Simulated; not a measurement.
**AgAt (AgI-type): a single-point run**

The task is a single-point run on AgAt (AgI-type). The structure is shown as the input types it.

Computed with an electronic-structure code (DFT PBEsol, scalar-relativistic, plane waves, PAW, unless a step's input says otherwise).

2 further runs of the same task are left out: 1 that didn't finish, 1 set aside as unsound or not needed.

### Step 1. The structure to begin with

Symmetry: Fm-3m, No. 225, cubic system. Conventional cell: a = 6.138 Å, b = 6.138 Å, c = 6.138 Å, α = 90.00°, β = 90.00°, γ = 90.00°. Ag (site symmetry m-3m) has 6 At at 3.07 Å as nearest neighbours. At (site symmetry m-3m) is surrounded by 6 Ag at 3.07 Å.

As a file:

```cif
data_structure
_symmetry_space_group_name_H-M 'Fm-3m'
_symmetry_Int_Tables_number 225
_cell_length_a 6.1385
_cell_length_b 6.1385
_cell_length_c 6.1385
_cell_angle_alpha 90.000
_cell_angle_beta 90.000
_cell_angle_gamma 90.000
_cell_volume 231.30
loop_
_atom_site_label
_atom_site_type_symbol
_atom_site_symmetry_multiplicity
_atom_site_Wyckoff_symbol
_atom_site_fract_x
_atom_site_fract_y
_atom_site_fract_z
_atom_site_occupancy
Ag1 Ag 4 a 0.00000 0.00000 0.00000 1
At1 At 4 b 0.50000 0.00000 0.00000 1
```

### Step 2. The calculation

File input.yaml:

```yaml
crystal:
  lattice:
    - [0.0, 3.0692441686, 3.0692441686]
    - [3.0692441686, 0.0, 3.0692441686]
    - [3.0692441686, 3.0692441686, 0.0]
  atoms:
    - { symbol: Ag, position: [0.0, 0.0, 0.0] }
    - { symbol: At, position: [0.5, 0.5, 0.5] }
basis:
  ecutwfc: 600
  ecutrho_ratio: 5
kpoints:
  mp_grid: { grid: [10, 10, 10] }
hamiltonian:
  xc: pbesol
scf:
  occupations: { method: gaussian, width: 0.05 }
  max_iter: 60
output:
  forces: true
  stress: true
magnetization:
  spin_polarized: true
  initial_magnetization: 15
```

Run with:

```
> dft run input.yaml --threads 4 --pin off --max-ram 4096MiB --backend cpu --events-out ev --progress --plain --runs-dir out
```

**Question.** How will this run end, and is anything wrong with its input?

This run ends as converged, with warnings (cutoff below recommended, seeded moment not kept). Its log warns: «basis.ecutwfc = 600 eV is below the records' recommended 620 eV ...»

In the input, magnetization.spin_polarized is true; magnetization.initial_magnetization is 15. The risk: unrealistic starting moment. The run ends with a total moment of 0.00 μB. It still converged here, which does not make the setting sound.

Run again and compare: delete magnetization.spin_polarized and magnetization.initial_magnetization (the default then holds).

Time and hardware: of two timed runs behind this (inputs of 2 atoms), the shorter needed 1.9 s of wall time and the longer 5.2 s, on 4 threads (processor not recorded). Among them: PBEsol single point, 1.9 s. The program was a development build.
